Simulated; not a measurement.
# ClFH2OSi: molecular dynamics, part 2 of 2

Aim: follow the molecule's vibrations and see whether its bonds hold. The start is relaxed first. Runs: 250 steps of 0.25 fs under a Nosé-Hoover thermostat at 500 K; 250 steps of 0.5 fs under a Nosé-Hoover thermostat at 400 K. SMILES of the start: O[Si@@H](F)Cl.

RKS PBE/6-31G.

### Step 7. Snapshots as a file

Positions (Å) and forces (eV/Å):

```xyz
6
time_fs=7.8 T=357 dE=0.0743
Si    0.008   -0.065   -0.092    0.103    0.311    0.888
F    -0.126   -0.019    1.613    0.113   -0.133   -0.125
H     1.447    0.009   -0.488   -0.071    0.022   -0.128
O    -0.804    1.311   -0.663   -1.651    0.441   -0.410
H    -1.814    1.456   -0.627    1.664   -0.309    0.007
Cl   -0.894   -1.931   -0.650   -0.158   -0.333   -0.231
6
time_fs=15.5 T=214 dE=0.1490
Si    0.015   -0.075   -0.115    0.237    0.576    0.793
F    -0.155   -0.012    1.579    0.250   -0.224    0.186
H     1.460   -0.007   -0.535   -0.268    0.018   -0.029
O    -0.794    1.335   -0.613   -2.009    0.383   -0.655
H    -1.820    1.447   -0.600    2.026   -0.272    0.050
Cl   -0.889   -1.937   -0.635   -0.236   -0.481   -0.345
6
time_fs=23.5 T=213 dE=0.1510
Si    0.025   -0.072   -0.122   -0.543    0.517    0.275
F    -0.177   -0.011    1.549    0.363   -0.249    0.735
H     1.412   -0.011   -0.618    0.328    0.040   -0.051
O    -0.785    1.359   -0.585   -1.310    0.089   -0.656
H    -1.793    1.451   -0.539    1.322   -0.093    0.012
Cl   -0.887   -1.950   -0.626   -0.160   -0.304   -0.316
6
time_fs=31.2 T=223 dE=0.1469
Si    0.027   -0.057   -0.124    0.113    0.216   -0.400
F    -0.188   -0.018    1.542    0.405   -0.208    0.840
H     1.438    0.003   -0.698   -0.468    0.005    0.360
O    -0.779    1.378   -0.581    0.657   -0.259   -0.702
H    -1.730    1.494   -0.451   -0.698    0.202    0.128
Cl   -0.888   -1.969   -0.622   -0.010    0.043   -0.227
6
time_fs=39.0 T=186 dE=0.1695
Si    0.024   -0.039   -0.130   -1.036   -0.198    0.512
F    -0.187   -0.032    1.558    0.385   -0.115    0.210
H     1.386    0.027   -0.655    0.574    0.022   -0.133
O    -0.775    1.395   -0.600    2.317   -0.733   -1.052
H    -1.658    1.576   -0.350   -2.385    0.618    0.623
Cl   -0.890   -1.986   -0.622    0.145    0.407   -0.160
6
time_fs=47.0 T=242 dE=0.1448
Si    0.007   -0.025   -0.127    0.444   -0.397    0.457
F    -0.173   -0.049    1.583    0.245    0.029   -0.291
H     1.468    0.057   -0.613   -0.788   -0.088    0.192
O    -0.771    1.409   -0.637    1.454   -0.732   -0.808
H    -1.594    1.684   -0.251   -1.554    0.574    0.574
Cl   -0.889   -1.998   -0.624    0.198    0.615   -0.124
6
time_fs=54.8 T=287 dE=0.1262
Si   -0.011   -0.021   -0.111   -1.072   -0.368    0.743
F    -0.152   -0.066    1.600    0.092    0.141   -0.286
H     1.367    0.052   -0.550    0.828   -0.036   -0.387
O    -0.770    1.419   -0.682   -0.440   -0.094    0.472
H    -1.554    1.802   -0.194    0.431   -0.302   -0.458
Cl   -0.885   -2.000   -0.629    0.160    0.659   -0.083
6
time_fs=62.5 T=184 dE=0.1856
Si   -0.041   -0.024   -0.085    0.829   -0.115   -0.611
F    -0.128   -0.079    1.609   -0.034    0.208    0.188
H     1.421    0.014   -0.599   -0.831   -0.033    0.263
O    -0.767    1.416   -0.722   -1.351    0.543    1.236
H    -1.537    1.902   -0.223    1.403   -1.088   -1.024
Cl   -0.878   -1.991   -0.635   -0.017    0.484   -0.051
```

Reading of run 1. Against a set 500 K the second half averages 234 K with a spread of 53 K; 25 meV/atom has gone into potential energy, and a thermostat that acts over some 100 fs has not made it up in 62 fs. The conserved energy strays from its start by at most 0.09 meV/atom, 0.4 % of the mean kinetic energy, so a step of 0.25 fs is short enough over this time. The bonding pattern survives the run.

### Step 8. Run 2

250 steps of 0.5 fs under a Nosé-Hoover thermostat at 400 K, starting from the last frame of an earlier run, with new velocities.

input.yaml reads:

```yaml
crystal:
  periodic: [false, false, false]
  atoms:
    - { symbol: Si, position_ang: [-0.04063, -0.023951, -0.084684] }
    - { symbol: F, position_ang: [-0.12779, -0.078933, 1.609133] }
    - { symbol: H, position_ang: [1.420721, 0.014, -0.598705] }
    - { symbol: O, position_ang: [-0.767165, 1.415675, -0.721589] }
    - { symbol: H, position_ang: [-1.537104, 1.902109, -0.223344] }
    - { symbol: Cl, position_ang: [-0.877925, -1.991413, -0.635238] }
basis:
  gaussian: { orbitals: "6-31G" }
hamiltonian:
  xc: pbe
md:
  timestep: 0.5
  n_steps: 250
  ensemble: nvt_nose_hoover
  temperature: 400.0
  initial_velocities: maxwell_boltzmann
  seed: 524409
```

Run with:

```console
$ dft run input.yaml --threads 1 --pin off --max-ram 2048MiB --backend cpu --events-out ev --progress --plain --runs-dir out
```

The log of the run, shortened:

```text
Warning: RAYON_NUM_THREADS=1 ignored (pool sized by the plan → 1); use --threads N
[...]
Functional definition: PBE
[...]
549 factors; integrals over basis functions are off by at most 1.6e-4 eV
[...]
mean field -25182.32175579 eV, -925.4332553345 hartree, gradient 5.9e-6 eV, S^2 0.000000; 0 other end points of the search recorded, 0 dependent functions left out
[...]
reference -25182.32178909 eV, -925.4332565583 hartree; 25, 25 occupied and 23, 23 virtual orbitals, 549 factors
md step     0: t =     0.00 fs  T =   400.0 K  F+E_penalty+E_count = -25182.32175579 eV  E_kin = 0.206816 eV  conserved = -25182.11493979 eV  (25 SCF iters)
[...]
md step    18: t =     9.00 fs  T =   318.5 K  F+E_penalty+E_count = -25182.27939062 eV  E_kin = 0.164691 eV  conserved = -25182.11483455 eV  (24 SCF iters)
[...]
md step    36: t =    18.00 fs  T =   391.2 K  F+E_penalty+E_count = -25182.31661917 eV  E_kin = 0.202257 eV  conserved = -25182.11465025 eV  (26 SCF iters)
[...]
md step    54: t =    27.00 fs  T =   466.8 K  F+E_penalty+E_count = -25182.35718170 eV  E_kin = 0.241370 eV  conserved = -25182.11521134 eV  (28 SCF iters)
[...]
md step    72: t =    36.00 fs  T =   425.5 K  F+E_penalty+E_count = -25182.33754377 eV  E_kin = 0.219999 eV  conserved = -25182.11550298 eV  (28 SCF iters)
md step    73: t =    36.50 fs  T =   418.6 K  F+E_penalty+E_count = -25182.33380260 eV  E_kin = 0.216415 eV  conserved = -25182.11526632 eV  (27 SCF iters)
md step    74: t =    37.00 fs  T =   414.4 K  F+E_penalty+E_count = -25182.33164545 eV  E_kin = 0.214275 eV  conserved = -25182.11516967 eV  (28 SCF iters)
```

### Step 9. More of the same log: dynamics from the last frame of an earlier run

Output, continued, shortened:

```text
md step    75: t =    37.50 fs  T =   416.5 K  F+E_penalty+E_count = -25182.33282673 eV  E_kin = 0.215331 eV  conserved = -25182.11521513 eV  (25 SCF iters)
[...]
md step    99: t =    49.50 fs  T =   269.5 K  F+E_penalty+E_count = -25182.25916192 eV  E_kin = 0.139329 eV  conserved = -25182.11577603 eV  (28 SCF iters)
[...]
md step   123: t =    61.50 fs  T =   327.0 K  F+E_penalty+E_count = -25182.28923197 eV  E_kin = 0.169052 eV  conserved = -25182.11568107 eV  (28 SCF iters)
[...]
md step   147: t =    73.50 fs  T =   334.6 K  F+E_penalty+E_count = -25182.29246425 eV  E_kin = 0.173003 eV  conserved = -25182.11538574 eV  (28 SCF iters)
[...]
md step   170: t =    85.00 fs  T =   391.2 K  F+E_penalty+E_count = -25182.32034977 eV  E_kin = 0.202268 eV  conserved = -25182.11543595 eV  (24 SCF iters)
md step   171: t =    85.50 fs  T =   397.1 K  F+E_penalty+E_count = -25182.32357735 eV  E_kin = 0.205298 eV  conserved = -25182.11570891 eV  (27 SCF iters)
```

### Step 10. The log goes on: dynamics from the last frame of an earlier run

The log, continued, shortened:

```text
md step   172: t =    86.00 fs  T =   396.6 K  F+E_penalty+E_count = -25182.32336301 eV  E_kin = 0.205056 eV  conserved = -25182.11581178 eV  (28 SCF iters)
[...]
md step   191: t =    95.50 fs  T =   406.0 K  F+E_penalty+E_count = -25182.32694966 eV  E_kin = 0.209908 eV  conserved = -25182.11597791 eV  (28 SCF iters)
[...]
md step   210: t =   105.00 fs  T =   489.3 K  F+E_penalty+E_count = -25182.36777057 eV  E_kin = 0.253001 eV  conserved = -25182.11580379 eV  (28 SCF iters)
[...]
md step   229: t =   114.50 fs  T =   302.1 K  F+E_penalty+E_count = -25182.26800113 eV  E_kin = 0.156179 eV  conserved = -25182.11485399 eV  (25 SCF iters)
[...]
md step   248: t =   124.00 fs  T =   298.9 K  F+E_penalty+E_count = -25182.26326478 eV  E_kin = 0.154561 eV  conserved = -25182.11414421 eV  (25 SCF iters)
md step   249: t =   124.50 fs  T =   319.7 K  F+E_penalty+E_count = -25182.27384060 eV  E_kin = 0.165294 eV  conserved = -25182.11410306 eV  (23 SCF iters)
[...]
md step   250: t =   125.00 fs  T =   379.6 K  F+E_penalty+E_count = -25182.30535640 eV  E_kin = 0.196246 eV  conserved = -25182.11480049 eV  (25 SCF iters)
Total energy: -25182.30538923 eV, -925.4326538745 hartree
Atom 0 at    -0.058304    -0.081684    -0.060944 Å, force     1.860959     0.202800    -0.073857 eV/Å
Atom 1 at    -0.074727     0.062881     1.653183 Å, force    -0.062342    -0.366991    -0.372439 eV/Å
Atom 2 at     1.412208    -0.070229    -0.646806 Å, force    -1.204529    -0.016245     0.572319 eV/Å
Atom 3 at    -0.769080     1.335280    -0.637339 Å, force     1.603197    -0.896163    -0.977529 eV/Å
Atom 4 at    -1.542652     1.770546    -0.341464 Å, force    -1.962393     1.017166     0.699029 eV/Å
Atom 5 at    -0.891096    -1.979256    -0.710950 Å, force    -0.234893     0.059433     0.152478 eV/Å
Dipole moment:    -0.101142     0.333912    -0.053960 e Å
```

It took 6.9 min on 1 thread of Arm Neoverse V1, shared host; peak memory 0.087 GiB.

### Step 11. Frames and traces

The trajectory, every 18 steps (energies from step 0):

```
time (fs)  T (K)  potential energy change (meV/atom)  conserved energy change (meV/atom)
      0.0    400                                 0.0                                0.00
      9.0    319                                 7.1                                0.02
     18.0    391                                 0.9                                0.05
     27.0    467                                -5.9                               -0.05
     36.0    425                                -2.6                               -0.09
     45.0    416                                -2.1                               -0.11
     54.0    254                                11.8                               -0.09
     63.0    293                                 8.4                               -0.08
     72.0    326                                 5.5                               -0.17
     81.0    487                                -8.3                               -0.25
     90.0    490                                -8.3                               -0.26
     99.0    457                                -5.2                               -0.23
    108.0    362                                 3.4                               -0.15
    117.0    398                                 0.5                               -0.21
    125.0    380                                 2.7                                0.02
```

time (fs), T (K) and a bar:
```
      0.0        400 #############
      5.5        384 ############
     11.0        309 #######
     16.5        499 ##################
     21.5        698 ##############################
     27.0        467 ################
     32.5        252 ####
     38.0        424 ##############
     43.5        532 ####################
     49.0        274 #####
     54.5        186 
     60.0        343 #########
     65.0        285 ######
     70.5        227 ##
     76.0        354 ##########
     81.5        497 ##################
     87.0        379 ###########
     92.5        222 ##
     98.0        467 ################
    103.5        567 ######################
    108.5        357 ##########
    114.0        386 ############
    119.5        430 ##############
    125.0        380 ###########
```

Maxima of the velocity power spectrum (cm⁻¹, relative height; resolution about 530 cm⁻¹): 800 (44), 2200 (62), 3600 (35).

### Step 12. Positions and forces

Extended XYZ, with forces in eV/Å:

```xyz
6
time_fs=15.5 T=512 dE=-0.0586
Si   -0.007   -0.019   -0.077    1.012   -0.007    0.242
F    -0.113   -0.113    1.633   -0.154    0.289   -0.244
H     1.518    0.073   -0.392   -1.089   -0.028   -0.108
O    -0.804    1.359   -0.759    1.446   -0.862    0.084
H    -1.703    1.571   -0.502   -1.269    0.359    0.206
Cl   -0.893   -1.944   -0.635    0.055    0.249   -0.179
6
time_fs=31.0 T=438 dE=-0.0221
Si    0.025   -0.024   -0.045    1.035   -0.137   -0.974
F    -0.110   -0.114    1.637    0.256    0.252    0.257
H     1.455    0.151   -0.674   -0.913   -0.233    0.899
O    -0.829    1.247   -0.750    0.352    0.413   -0.018
H    -1.770    1.245   -0.970   -0.682    0.079    0.004
Cl   -0.906   -1.881   -0.645   -0.047   -0.373   -0.168
6
time_fs=47.0 T=215 dE=0.0922
Si    0.051   -0.047   -0.033    1.412    0.276    0.287
F    -0.084   -0.083    1.659   -0.102    0.175    0.109
H     1.631    0.056   -0.264   -1.538   -0.019   -0.102
O    -0.883    1.184   -0.758   -1.371    0.013   -0.828
H    -1.808    0.972   -1.163    1.693    0.356    0.850
Cl   -0.920   -1.841   -0.669   -0.095   -0.801   -0.316
6
time_fs=62.5 T=317 dE=0.0374
Si    0.068   -0.050    0.002    1.081    0.278   -0.640
F    -0.064   -0.032    1.694    0.014    0.046    0.019
H     1.626    0.072   -0.379   -1.580   -0.104    0.354
O    -0.897    1.153   -0.774    0.107   -0.063    0.120
H    -1.803    0.861   -1.055    0.214    0.245    0.099
Cl   -0.938   -1.849   -0.709    0.164   -0.401    0.047
6
time_fs=78.0 T=231 dE=0.0842
Si    0.049   -0.045    0.023    1.184   -0.430   -1.079
F    -0.044    0.023    1.725    0.091   -0.089   -0.280
H     1.532    0.113   -0.568   -1.351   -0.219    0.889
O    -0.867    1.132   -0.767    1.880    0.674    0.254
H    -1.803    1.085   -0.851   -2.139    0.031   -0.212
Cl   -0.944   -1.881   -0.745    0.335    0.033    0.429
6
time_fs=94.0 T=316 dE=0.0417
Si    0.000   -0.077    0.013    1.461    0.221   -0.089
F    -0.019    0.067    1.720   -0.435   -0.230   -0.210
H     1.575   -0.007   -0.251   -1.527   -0.075   -0.182
O    -0.850    1.193   -0.757   -0.710    0.399    0.341
H    -1.804    1.451   -0.571    1.034   -0.390   -0.191
Cl   -0.928   -1.914   -0.756    0.178    0.076    0.331
6
time_fs=109.5 T=330 dE=0.0383
Si   -0.044   -0.098    0.001    1.692    0.391   -1.383
F    -0.037    0.083    1.689   -0.121   -0.276    0.095
H     1.412   -0.146   -0.640   -1.188    0.165    0.807
O    -0.805    1.268   -0.717   -1.440    0.544    0.809
H    -1.686    1.641   -0.349    1.363   -0.598   -0.634
Cl   -0.902   -1.941   -0.743   -0.304   -0.226    0.307
6
time_fs=125.0 T=380 dE=0.0164
Si   -0.058   -0.082   -0.061    1.861    0.203   -0.074
F    -0.075    0.063    1.653   -0.062   -0.367   -0.372
H     1.412   -0.070   -0.647   -1.204   -0.016    0.572
O    -0.769    1.335   -0.637    1.603   -0.896   -0.978
H    -1.543    1.770   -0.342   -1.962    1.017    0.699
Cl   -0.891   -1.979   -0.711   -0.235    0.059    0.152
```

Reading of run 2. Against a set 400 K the second half averages 374 K with a spread of 83 K. The conserved energy strays from its start by at most 0.32 meV/atom, 1.0 % of the mean kinetic energy, so a step of 0.5 fs is short enough over this time. The bonds all hold.

### Step 13. What came out

This closing draws on all 2 parts.

| quantity | value |
| --- | --- |
| relaxation of the start | 6 moves, 0.392 eV lower |
| run 1: length | 250 steps of 0.25 fs |
| run 1: temperature, first and last step | 500 and 184 K |
| run 1: temperature, second half | mean 234 K, from 102 to 343 K |
| run 1: potential energy, second half | +25 meV/atom from this run's first step |
| run 1: largest change of the conserved energy | 0.09 meV/atom |
| run 1: bonds formed or broken | 0 |
| run 2: length | 250 steps of 0.5 fs |
| run 2: temperature, first and last step | 400 and 380 K |
| run 2: temperature, second half | mean 374 K, from 212 to 580 K |
| run 2: potential energy, second half | +2 meV/atom from this run's first step |
| run 2: largest change of the conserved energy | 0.32 meV/atom |
| run 2: bonds formed or broken | 0 |

What this shows: Mean temperatures of the second halves: 234 K, 374 K. No bond formed or broke in any run. Averages from a run of 125 fs with 6 atoms are rough. The nuclei move classically, without zero-point motion, which matters most for hydrogen. In so small a basis the energies are only a sketch.
